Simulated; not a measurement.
**Zr3Ag: what a guessed cell relaxes into**

The task: take a trial cell of Zr3Ag to zero force and stress.

Computed with an electronic-structure code (DFT PBE, scalar-relativistic, plane waves, PAW, unless a step's input says otherwise).

1 further run of the same task is left out (it didn't finish).

### 1 The system as given

The structure is cubic, space group Fm-3m (No. 225). Conventional cell: a = 6.800 Å, b = 6.800 Å, c = 6.800 Å, α = 90.00°, β = 90.00°, γ = 90.00°. Zr (site symmetry m-3m) is surrounded by 8 Zr at 2.94 Å. Zr (site symmetry -43m) has 4 Zr at 2.94 Å and 4 Ag at 2.94 Å as nearest neighbours. Ag (site symmetry m-3m) is surrounded by 8 Zr at 2.94 Å.

Structure file:

```cif
data_structure
_symmetry_space_group_name_H-M 'P 1'
_symmetry_Int_Tables_number 1
_cell_length_a 4.8086
_cell_length_b 4.8086
_cell_length_c 4.8086
_cell_angle_alpha 60.000
_cell_angle_beta 60.000
_cell_angle_gamma 60.000
_cell_volume 78.62
loop_
_atom_site_label
_atom_site_type_symbol
_atom_site_fract_x
_atom_site_fract_y
_atom_site_fract_z
_atom_site_occupancy
Zr1 Zr 0.50000 0.50000 0.50000 1
Zr2 Zr 0.25000 0.25000 0.25000 1
Zr3 Zr 0.75000 0.75000 0.75000 1
Ag1 Ag 0.00000 0.00000 0.00000 1
```

A structure generator made this guess: species swapped into a database cell of Li3Sb (Fm-3m, No. 225), with Zr on the Li sites and Ag on the Sb sites. Its size is a rough estimate.

### 2 The guess as it stands, on a coarse mesh

Contents of input.yaml:

```yaml
crystal:
  lattice:
    - [0.0, 3.40019316, 3.40019316]
    - [3.40019316, 0.0, 3.40019316]
    - [3.40019316, 3.40019316, 0.0]
  atoms:
    - { symbol: Zr, position: [0.5, 0.5, 0.5] }
    - { symbol: Zr, position: [0.25, 0.25, 0.25] }
    - { symbol: Zr, position: [0.75, 0.75, 0.75] }
    - { symbol: Ag, position: [0.0, 0.0, 0.0] }
basis:
  ecutwfc: 420
kpoints:
  mp_grid: { grid: [4, 4, 4] }
hamiltonian:
  xc: pbe
scf:
  occupations: { method: gaussian, width: 0.1 }
  lower_state_search: "off"
output:
  forces: true
  stress: true
  eigenvalues: true
```

Started as:

```sh
> dft run input.yaml --threads 1 --pin off --max-ram 2048MiB --backend cpu --events-out ev --progress --plain --runs-dir out
```

Output, shortened:

```text
Warning: RAYON_NUM_THREADS=1 ignored (pool sized by the plan → 1); use --threads N
[...]
Pseudopotentials: kind: paw
Pseudopotential: Zr, paw, valence charge 12, recommended cutoff 420 eV (normal), Zr.paw
Pseudopotential: Ag, paw, valence charge 19, recommended cutoff 420 eV (normal), Ag.paw
Functional definition: PBE
[...]
Crystal: 4 atoms, lattice volume = 78.621 Å³
Basis set: ecut = 420 eV, 1471 PW (Γ), exchange–correlation on 72×72×72 points (8 copies of the dense FFT grid, shifted against one another)
Bands: 33, of which v1, the nominal top of the filled ones, is band 28 counted from 1 (27 counted from 0)
Symmetry: 48 space group operations
Space group: Fm-3m (ITA 225), of the structure as read, at distance tolerance 4.3e-5 Å
k-points: 8 of 64
[...]
SCF iter   1: F=—  HF=-20141.565099 eV  |F-HF|=—  |Δ(HF+E_count)|=         —  Δρ=5.14e-3  dr2=2.12e-2  ethr=1.77e-3  ⟨swp⟩=4.0  Hψ=830  notcnv=0
[...]
SCF iter   7: F=-20141.565588 eV  HF=-20141.565588 eV  |F-HF|=9.86e-10  |Δ(HF+E_count)|=   7.85e-9  Δρ=2.53e-6  dr2=4.61e-9  ethr=1.82e-10  ⟨swp⟩=6.0  Hψ=830  notcnv=0
[...]
SCF converged after 7 iterations
Free energy (F): -20141.565588 eV
[...]
E sigma→0 (E₀):  -20141.554186 eV
Entropy (-TS):   -0.022804 eV (-5.701 meV/atom)
Fermi energy:    16.338731 eV
[...]
--- Forces (eV/Å), atoms counted from 1 ---
  atom   1  Zr     0.00000000    -0.00000000     0.00000000
  atom   2  Zr     0.00000000    -0.00000000     0.00000000
  atom   3  Zr     0.00000000    -0.00000000    -0.00000000
  atom   4  Ag    -0.00000000     0.00000000     0.00000000
[...]
--- Stress (GPa, compression-positive) ---
        8.342015      -0.000000      -0.000000
       -0.000000       8.342015      -0.000000
        0.000000       0.000000       8.342015
  P = ⅓ Tr σ = 8.3420 GPa (83.420 kbar)
--- Band table (eV; the first three rows and the last of 8) ---
[...]
```

Run time: 1.3 s. Hardware: 1 thread of Arm Neoverse V2, shared host; peak memory 0.33 GiB.

The probe gives pressure 8.3 GPa, largest force 0.00 eV/Å, gap on this mesh none (metal). A guess like this is first relaxed loosely on the coarse mesh.

### 3 Coarse relaxation

input.yaml: that of step 2 with these lines changed.

```diff
@@ -23 +23,6 @@
   eigenvalues: true
+relax:
+  adjacent_minimum: "off"
+  f_tol: 0.04
+  max_steps: 70
+  cell: { stress_tol: 0.4 }
```

Started as:

```sh
> dft run input.yaml --threads 1 --pin off --max-ram 2048MiB --backend cpu --events-out ev --progress --plain --runs-dir out
```

Output:

```text
Warning: RAYON_NUM_THREADS=1 ignored (pool sized by the plan → 1); use --threads N
Engine: dft, aarch64-unknown-linux-gnu
[... 4 set-up lines as earlier in the session ...]
  parameter kappa = 0.804
  parameter beta = 0.06672455060314922
  exchange = pbe_x(kappa = kappa, mu = beta*pi^2/3)
  correlation = pbe_c(beta = beta)
Crystal: 4 atoms, lattice volume = 78.621 Å³
Basis set: ecut = 420 eV, 1471 PW (Γ), exchange–correlation on 72×72×72 points (8 copies of the dense FFT grid, shifted against one another)
Bands: 33, of which v1, the nominal top of the filled ones, is band 28 counted from 1 (27 counted from 0)
[... 2 set-up lines as earlier in the session ...]
k-points: 8 of 64
Non-local potential: Zr, projectors of the file, l = 0: 3, l = 1: 2, l = 2: 2, l = 3: 2
Non-local potential: Ag, projectors of the file, l = 0: 3, l = 1: 2, l = 2: 2, l = 3: 1
PAW form: soft (Blöchl's): semilocal exchange-correlation on the pseudo side does not see the compensation charge
PAW one-centre angular grid: Zr, 590 points (default); XC on 64 Gauss nodes
PAW one-centre angular grid: Ag, 590 points (default); XC on 64 Gauss nodes
Initial density: superposition of atomic densities (neutral atoms: chi_scale 0, normalization atom), corrected by the library's trained network
Initial wavefunctions: pseudopotential atomic-orbital guess
Functional: x = pbe(κ = 0.804, μ = 0.2195149727645171), c = pbe(β = 0.06672455060314922)
SCF iter   1: F=—  HF=-20141.565100 eV  |F-HF|=—  |Δ(HF+E_count)|=         —  Δρ=5.14e-3  dr2=2.12e-2  ethr=1.77e-3  ⟨swp⟩=4.0  Hψ=830  notcnv=0
preconditioner: auto → Kerker (q_TF=auto, 2.571 Å⁻¹)  [metal: Δε(μ)=0.095 eV  Ē_g=4.678 eV  σ=0.100 eV  W_gap=0.43  n_scr=14 (ndim 8)  ℏωp=20.1 eV  f_vac=0.000  D(μ)=4.11/eV (n_scr^D=50)]
SCF iter   2: F=—  HF=-20141.565041 eV  |F-HF|=—  |Δ(HF+E_count)|=   5.89e-5  Δρ=2.49e-3  dr2=1.99e-3  ethr=3.86e-5  ⟨swp⟩=1.8  Hψ=346  notcnv=0
SCF iter   3: F=—  HF=-20141.565508 eV  |F-HF|=—  |Δ(HF+E_count)|=   4.67e-4  Δρ=9.90e-4  dr2=3.29e-4  ethr=3.61e-6  ⟨swp⟩=2.0  Hψ=277  notcnv=0
SCF iter   4: F=—  HF=-20141.565598 eV  |F-HF|=—  |Δ(HF+E_count)|=   8.98e-5  Δρ=1.04e-4  dr2=7.48e-6  ethr=5.98e-7  ⟨swp⟩=2.0  Hψ=335  notcnv=0
SCF iter   5: F=—  HF=-20141.565588 eV  |F-HF|=—  |Δ(HF+E_count)|=   9.21e-6  Δρ=6.03e-5  dr2=2.41e-6  ethr=1.36e-8  ⟨swp⟩=2.0  Hψ=354  notcnv=0
SCF iter   6: F=—  HF=-20141.565588 eV  |F-HF|=—  |Δ(HF+E_count)|=   4.36e-7  Δρ=1.26e-5  dr2=1.17e-7  ethr=4.38e-9  ⟨swp⟩=2.0  Hψ=443  notcnv=0
SCF iter   7: F=-20141.565588 eV  HF=-20141.565588 eV  |F-HF|=9.90e-10  |Δ(HF+E_count)|=   7.93e-9  Δρ=2.52e-6  dr2=4.60e-9  ethr=1.82e-10  ⟨swp⟩=6.0  Hψ=824  notcnv=0
SCF 1 converged in 7 iterations: F = -20141.565588 eV  dr2 = 4.60e-9
relax step   1: F+E_penalty+E_count = -20141.56558804 eV  Δ(F+E_penalty+E_count) = +0.000e0 eV  max|allowed force component| = 1.966e-17 eV/Å  Δτ_max = 0.0000 Å  P = +8.342 GPa  Ω = 78.621 Å³  (7 SCF iters, dr2 threshold 1.00e-7 eV, accepted)
Crystal: 4 atoms, lattice volume = 90.689 Å³
Basis set: ecut = 420 eV, 1807 PW (Γ), exchange–correlation on 72×72×72 points (8 copies of the dense FFT grid, shifted against one another)
Initial density: handed on by an earlier stage of this run
Initial wavefunctions: those handed on with the density
iter 1 solved again at ethr=2.55e-3 eV; its pass at ethr=3.10e-3 eV (dr2=1.40e0 eV) is discarded
SCF iter   1: F=—  HF=-20141.927375 eV  |F-HF|=—  |Δ(HF+E_count)|=         —  Δρ=2.64e-2  dr2=1.42e0  ethr=2.55e-3  ⟨swp⟩=1.0  Hψ=1319  notcnv=0
preconditioner: auto → Kerker (q_TF=auto, 2.510 Å⁻¹)  [metal: Δε(μ)=0.032 eV  Ē_g=4.662 eV  σ=0.100 eV  W_gap=0.18  n_scr=26 (ndim 8)  ℏωp=18.7 eV  f_vac=0.000  D(μ)=6.64/eV (n_scr^D=64)]
SCF iter   2: F=—  HF=-20141.646812 eV  |F-HF|=—  |Δ(HF+E_count)|=   2.81e-1  Δρ=9.01e-3  dr2=1.54e-1  ethr=2.55e-3  ⟨swp⟩=2.0  Hψ=400  notcnv=0
SCF iter   3: F=—  HF=-20141.608765 eV  |F-HF|=—  |Δ(HF+E_count)|=   3.80e-2  Δρ=4.76e-3  dr2=3.78e-2  ethr=2.81e-4  ⟨swp⟩=1.1  Hψ=329  notcnv=0
SCF iter   4: F=—  HF=-20141.597185 eV  |F-HF|=—  |Δ(HF+E_count)|=   1.16e-2  Δρ=8.68e-4  dr2=5.47e-4  ethr=6.87e-5  ⟨swp⟩=2.0  Hψ=345  notcnv=0
SCF iter   5: F=—  HF=-20141.597132 eV  |F-HF|=—  |Δ(HF+E_count)|=   5.35e-5  Δρ=2.59e-4  dr2=8.43e-5  ethr=9.95e-7  ⟨swp⟩=2.0  Hψ=446  notcnv=0
SCF iter   6: F=—  HF=-20141.597128 eV  |F-HF|=—  |Δ(HF+E_count)|=   3.39e-6  Δρ=4.71e-5  dr2=1.72e-6  ethr=1.53e-7  ⟨swp⟩=2.0  Hψ=344  notcnv=0
SCF iter   7: F=-20141.597128 eV  HF=-20141.597128 eV  |F-HF|=4.63e-8  |Δ(HF+E_count)|=   2.16e-7  Δρ=1.07e-5  dr2=1.10e-7  ethr=7.27e-10  ⟨swp⟩=6.4  Hψ=980  notcnv=0
SCF 2 converged in 7 iterations: F = -20141.597128 eV  dr2 = 1.10e-7
relax step   2: F+E_penalty+E_count = -20141.59712843 eV  Δ(F+E_penalty+E_count) = -3.154e-2 eV  max|allowed force component| = 2.544e-17 eV/Å  Δτ_max = 0.0000 Å  P = -5.770 GPa  Ω = 90.689 Å³  energy of the carried Pulay correction = -2.429e-3 eV  (7 SCF iters, dr2 threshold 4.00e-7 eV, accepted)
Crystal: 4 atoms, lattice volume = 85.334 Å³
Basis set: ecut = 420 eV, 1687 PW (Γ), exchange–correlation on 72×72×72 points (8 copies of the dense FFT grid, shifted against one another)
iter 1 solved again at ethr=5.02e-4 eV; its pass at ethr=3.10e-3 eV (dr2=2.76e-1 eV) is discarded
SCF iter   1: F=—  HF=-20141.765084 eV  |F-HF|=—  |Δ(HF+E_count)|=         —  Δρ=1.26e-2  dr2=2.77e-1  ethr=5.02e-4  ⟨swp⟩=1.0  Hψ=1289  notcnv=0
preconditioner: auto → none  [insulator: Δε(μ)=0.119 eV  Ē_g=4.151 eV  σ=0.100 eV  W_gap=0.54  n_scr=14 (ndim 8)  ℏωp=19.3 eV  f_vac=0.000  D(μ)=5.87/eV (n_scr^D=58)  ε∞_Penn≈22.6]
SCF iter   2: F=—  HF=-20141.713757 eV  |F-HF|=—  |Δ(HF+E_count)|=   5.13e-2  Δρ=2.37e-3  dr2=7.74e-3  ethr=5.02e-4  ⟨swp⟩=2.0  Hψ=398  notcnv=0
SCF iter   3: F=—  HF=-20141.711221 eV  |F-HF|=—  |Δ(HF+E_count)|=   2.54e-3  Δρ=7.36e-4  dr2=6.09e-4  ethr=1.41e-5  ⟨swp⟩=2.1  Hψ=387  notcnv=0
SCF iter   4: F=—  HF=-20141.711070 eV  |F-HF|=—  |Δ(HF+E_count)|=   1.51e-4  Δρ=1.48e-4  dr2=9.88e-6  ethr=1.11e-6  ⟨swp⟩=2.0  Hψ=337  notcnv=0
SCF iter   5: F=—  HF=-20141.711080 eV  |F-HF|=—  |Δ(HF+E_count)|=   1.01e-5  Δρ=3.03e-5  dr2=6.41e-7  ethr=1.80e-8  ⟨swp⟩=2.0  Hψ=478  notcnv=0
SCF iter   6: F=-20141.711081 eV  HF=-20141.711081 eV  |F-HF|=5.26e-8  |Δ(HF+E_count)|=   1.22e-7  Δρ=7.92e-6  dr2=7.37e-8  ethr=7.27e-10  ⟨swp⟩=5.9  Hψ=854  notcnv=0
SCF 3 converged in 6 iterations: F = -20141.711081 eV  dr2 = 7.37e-8
relax step   3: F+E_penalty+E_count = -20141.71108051 eV  Δ(F+E_penalty+E_count) = -1.140e-1 eV  max|allowed force component| = 3.296e-17 eV/Å  Δτ_max = 0.0000 Å  P = -0.724 GPa  Ω = 85.334 Å³  energy of the carried Pulay correction = -1.395e-3 eV  (6 SCF iters, dr2 threshold 4.00e-7 eV, accepted)
Crystal: 4 atoms, lattice volume = 84.618 Å³
Basis set: ecut = 420 eV, 1639 PW (Γ), exchange–correlation on 72×72×72 points (8 copies of the dense FFT grid, shifted against one another)
iter 1 solved again at ethr=8.44e-6 eV; its pass at ethr=3.10e-3 eV (dr2=4.64e-3 eV) is discarded
SCF iter   1: F=—  HF=-20141.713757 eV  |F-HF|=—  |Δ(HF+E_count)|=         —  Δρ=1.71e-3  dr2=5.19e-3  ethr=8.44e-6  ⟨swp⟩=1.4  Hψ=1037  notcnv=0
preconditioner: auto → none  [insulator: Δε(μ)=0.121 eV  Ē_g=4.356 eV  σ=0.100 eV  W_gap=0.54  n_scr=14 (ndim 8)  ℏωp=19.4 eV  f_vac=0.000  D(μ)=5.71/eV (n_scr^D=58)  ε∞_Penn≈20.8]
SCF iter   2: F=—  HF=-20141.712720 eV  |F-HF|=—  |Δ(HF+E_count)|=   1.04e-3  Δρ=3.45e-4  dr2=8.91e-5  ethr=8.44e-6  ⟨swp⟩=2.0  Hψ=345  notcnv=0
SCF iter   3: F=—  HF=-20141.712679 eV  |F-HF|=—  |Δ(HF+E_count)|=   4.09e-5  Δρ=1.05e-4  dr2=1.02e-5  ethr=1.62e-7  ⟨swp⟩=2.0  Hψ=473  notcnv=0
iter 4 did not close the SCF: its close was put off for the readings that it lacked (scf_convergence_deferred on its scf_iter line)
SCF iter   4: F=-20141.712676 eV  HF=-20141.712676 eV  |F-HF|=2.48e-8  |Δ(HF+E_count)|=   2.77e-6  Δρ=2.19e-5  dr2=1.92e-7  ethr=1.85e-8  ⟨swp⟩=2.0  Hψ=342  notcnv=0
iter 5 did not close the SCF: its close was put off for the readings that it lacked (scf_convergence_deferred on its scf_iter line)
SCF iter   5: F=-20141.712676 eV  HF=-20141.712676 eV  |F-HF|=1.99e-9  |Δ(HF+E_count)|=   5.98e-9  Δρ=4.93e-6  dr2=1.40e-8  ethr=3.50e-10  ⟨swp⟩=2.0  Hψ=482  notcnv=0
SCF iter   6: F=-20141.712676 eV  HF=-20141.712676 eV  |F-HF|=8.62e-10  |Δ(HF+E_count)|=   3.92e-9  Δρ=1.07e-6  dr2=1.29e-9  ethr=2.55e-11  ⟨swp⟩=1.8  Hψ=686  notcnv=0
SCF 4 converged in 6 iterations: F = -20141.712676 eV  dr2 = 1.29e-9
relax step   4: F+E_penalty+E_count = -20141.71267630 eV  Δ(F+E_penalty+E_count) = -1.596e-3 eV  max|allowed force component| = 1.677e-17 eV/Å  Δτ_max = 0.0000 Å  P = +0.080 GPa  Ω = 84.618 Å³  energy of the carried Pulay correction = -1.252e-3 eV  (6 SCF iters, dr2 threshold 4.00e-7 eV, accepted)
Initial wavefunctions: pseudopotential atomic-orbital guess (no wavefunctions were taken with the density)
iter 1 solved again at ethr=4.26e-8 eV; its pass at ethr=3.10e-3 eV (dr2=2.34e-5 eV) is discarded
SCF iter   1: F=—  HF=-20141.713809 eV  |F-HF|=—  |Δ(HF+E_count)|=         —  Δρ=1.41e-4  dr2=2.21e-6  ethr=4.26e-8  ⟨swp⟩=3.1  Hψ=1585  notcnv=0
preconditioner: auto → none  [insulator: Δε(μ)=0.121 eV  Ē_g=4.385 eV  σ=0.100 eV  W_gap=0.54  n_scr=14 (ndim 8)  ℏωp=19.4 eV  f_vac=0.000  D(μ)=5.71/eV (n_scr^D=58)  ε∞_Penn≈20.5]
SCF iter   2: F=—  HF=-20141.713822 eV  |F-HF|=—  |Δ(HF+E_count)|=   1.36e-5  Δρ=6.62e-5  dr2=4.39e-7  ethr=4.01e-9  ⟨swp⟩=2.0  Hψ=435  notcnv=0
SCF iter   3: F=—  HF=-20141.713826 eV  |F-HF|=—  |Δ(HF+E_count)|=   3.35e-6  Δρ=1.55e-5  dr2=4.89e-8  ethr=7.99e-10  ⟨swp⟩=2.1  Hψ=343  notcnv=0
iter 4 did not close the SCF: its close was put off for the readings that it lacked (scf_convergence_deferred on its scf_iter line)
SCF iter   4: F=-20141.713826 eV  HF=-20141.713826 eV  |F-HF|=3.98e-9  |Δ(HF+E_count)|=   1.59e-7  Δρ=2.26e-6  dr2=9.26e-10  ethr=8.89e-11  ⟨swp⟩=2.0  Hψ=451  notcnv=0
iter 5 did not close the SCF: its close was put off for the readings that it lacked (scf_convergence_deferred on its scf_iter line)
SCF iter   5: F=-20141.713826 eV  HF=-20141.713826 eV  |F-HF|=1.46e-11  |Δ(HF+E_count)|=   4.07e-9  Δρ=2.73e-7  dr2=4.57e-11  ethr=1.68e-12  ⟨swp⟩=2.5  Hψ=423  notcnv=0
SCF iter   6: F=-20141.713826 eV  HF=-20141.713826 eV  |F-HF|=0.00e0  |Δ(HF+E_count)|=  7.28e-12  Δρ=3.00e-8  dr2=5.68e-13  ethr=1.00e-12  ⟨swp⟩=2.0  Hψ=735  notcnv=0
SCF 5 converged in 6 iterations: F = -20141.713826 eV  dr2 = 5.68e-13
relax step   5: F+E_penalty+E_count = -20141.71382582 eV  Δ(F+E_penalty+E_count) = -1.150e-3 eV  max|allowed force component| = 2.255e-17 eV/Å  Δτ_max = 0.0000 Å  P = +0.075 GPa  Ω = 84.618 Å³  stress off target by 7.53e-2 GPa  SCF on the basis re-selected at this cell (its energy is not comparable with the rows above)  (6 SCF iters)
basis re-selected at this cell: Δ(F+E_penalty+E_count) = -1.150e-3 eV, ΔP = -0.004 GPa vs the last step (what re-selecting the basis moved, of the pressure what is left beyond the Pulay correction that the steps carried, after the strain that the cell walked since its last selection, with what the two solves' SCF thresholds leave and, on support functions, any second-order correction that the steps lacked; it is no measure of the basis error at this ecutwfc). This SCF's stress stands 7.53e-2 GPa from its target on what of the cell is left free (relax.cell.stress_tol is 4.00e-1 GPa) and its largest allowed force component is 2.26e-17 eV/Å (relax.f_tol is 4.00e-2 eV/Å): within both
SCF converged after 6 iterations
Free energy (F): -20141.713826 eV
Harris-Foulkes:  -20141.713826 eV  (|F-HF|=0.00e0)
Internal energy: -20141.685261 eV  (E = F + TS)
E sigma→0 (E₀):  -20141.699544 eV
Entropy (-TS):   -0.028564 eV (-7.141 meV/atom)
Fermi energy:    14.986191 eV
--- Per-component energies (eV) ---
  E_band       = -533.834703
  E_kinetic    = 1525.895654
  E_local      = -4535.950414  (includes V_loc(G=0)·N_el)
  E_nonlocal   = 320.891090
  E_hartree    = 1806.865088
  E_xc         = -670.472759
  E_vxc        = -808.677752  (∫ρ·V_xc dr)
  E_paw        = -12762.323017  (= ΣΔE_a)
  E_vpaw       = -649.723831  (= ΣTr[D̂ρ^β])
  E_aug_tail   = 0.000387  (compensation charges beyond the density's cutoff)
  E_ewald      = -5826.591289
  E_smearing   = -0.028564  (= −TS)
  E_closure    = 0.000000  (closes the sum)
  Σ components = -20141.713826   (vs F -20141.713826, Δ=0.00e0)
--- Forces (eV/Å), atoms counted from 1 ---
  atom   1  Zr     0.00000000    -0.00000000    -0.00000000
  atom   2  Zr    -0.00000000    -0.00000000     0.00000000
  atom   3  Zr     0.00000000     0.00000000    -0.00000000
  atom   4  Ag    -0.00000000     0.00000000    -0.00000000
  max |Σ_I F_I| component: 1.16e-17 eV/Å
--- Stress (GPa, compression-positive) ---
        0.075288      -0.000000       0.000000
       -0.000000       0.075288      -0.000000
        0.000000      -0.000000       0.075288
  P = ⅓ Tr σ = 0.0753 GPa (0.753 kbar)
--- Band table (eV; the first three rows and the last of 8) ---
  k-point 0: bands = ["-77.4281", "-40.8670", "-40.8670", "-40.8670", "-33.6683", "-33.5830", "-33.1267", "-11.7775", "-11.7775", "-11.7775", "-11.7721", "-11.7721", "-11.7721", "-11.0951", "-11.0951", "-11.0951", "8.8879", "9.8893", "9.8893", "10.1700", "10.1700", "10.1700", "13.8042", "13.8042", "13.8042", "13.9441", "13.9441", "15.2675", "15.2675", "15.2675", "18.9893", "18.9893", "18.9893"]
  k-point 1: bands = ["-77.4281", "-40.8672", "-40.8670", "-40.8670", "-33.6487", "-33.5905", "-33.1394", "-11.8863", "-11.8660", "-11.8660", "-11.7023", "-11.7023", "-11.6282", "-11.1355", "-11.0750", "-11.0750", "9.6223", "10.0525", "10.0525", "10.1200", "10.1583", "10.1583", "13.2274", "13.4228", "13.4228", "14.5943", "14.5943", "15.0076", "15.2705", "15.2705", "17.1361", "17.7804", "17.7804"]
  k-point 2: bands = ["-77.4281", "-40.8673", "-40.8671", "-40.8671", "-33.6176", "-33.6089", "-33.1528", "-11.9068", "-11.9068", "-11.8465", "-11.6806", "-11.6804", "-11.6804", "-11.1276", "-11.0547", "-11.0547", "9.9977", "10.1434", "10.1434", "10.2180", "10.2180", "11.2933", "11.8357", "13.5019", "13.5019", "14.3171", "14.4692", "14.4692", "15.7780", "15.7780", "16.8307", "16.8307", "16.9071"]
  k-point 7: bands = ["-77.4281", "-40.8672", "-40.8672", "-40.8671", "-33.6084", "-33.6084", "-33.1629", "-12.0664", "-11.8573", "-11.8573", "-11.8081", "-11.5495", "-11.5482", "-11.1094", "-11.1094", "-11.0253", "9.9787", "9.9787", "10.0237", "10.1699", "10.2473", "11.4045", "12.8521", "12.8521", "14.0098", "14.5992", "14.8648", "14.8867", "14.8867", "16.1165", "16.1165", "16.8814", "17.8492"]
--- Relaxed structure (4 steps of the walk, 4 accepted, 1 SCFs on fresh bases) ---
  F+E_penalty+E_count = -20141.71382582 eV   max|allowed force component| = 2.255e-17 eV/Å   (the final SCF, on the basis selected at the relaxed cell)
  cell:  # Å, volume = 84.6178 Å³
    - [-1.6177806204443496e-33, 3.4845271519459895, 3.4845271519459895]
    - [3.4845271519459895, 5.350140634540369e-34, 3.4845271519459895]
    - [3.4845271519459895, 3.4845271519459895, -1.7833802115134566e-34]
  atoms:
    - { symbol: Zr, position: [0.49999999999999994, 0.49999999999999994, 0.49999999999999994] }
    - { symbol: Zr, position: [0.24999999999999997, 0.24999999999999997, 0.24999999999999997] }
    - { symbol: Zr, position: [0.7499999999999999, 0.7499999999999999, 0.7499999999999999] }
    - { symbol: Ag, position: [-1.600121078526585e-33, 2.1584998802815166e-33, 4.917159250627854e-34] }
```

It took 7.1 s on 1 thread of Arm Neoverse V2, shared host; peak memory 0.35 GiB.

Step by step:

| step | energy from step 1 (eV/cell) | largest force component (eV/Å) | pressure (GPa) | volume (Å³) |
| --- | --- | --- | --- | --- |
| 1 | 0.0000 | 0.0000 | 8.34 | 78.62 |
| 2 | -0.0315 | 0.0000 | -5.77 | 90.69 |
| 3 | -0.1455 | 0.0000 | -0.72 | 85.33 |
| 4 | -0.1471 | 0.0000 | 0.08 | 84.62 |
| 5 | -0.1482 | 0.0000 | 0.08 | 84.62 |

Step 1 is the start. Step 5 repeats the geometry before it on a plane-wave basis chosen anew for that cell, so its energy need not be comparable with the rows above.

Lengths and angles in the start's conventional setting:

|  | before | after | change |
| --- | --- | --- | --- |
| a (Å) | 6.800 | 6.969 | +2.5 % |
| b (Å) | 6.800 | 6.969 | +2.5 % |
| c (Å) | 6.800 | 6.969 | +2.5 % |
| volume (Å³/atom) | 19.66 | 21.15 | +7.6 % |
| shortest distance (Å) | 2.945 | 3.018 | +2.5 % |
| space group (0.01 Å) | Fm-3m | Fm-3m | same |

Forces and stress were held to the start's 48 operations: a distortion of lower symmetry was not tested.

[end of part 1 of 2]
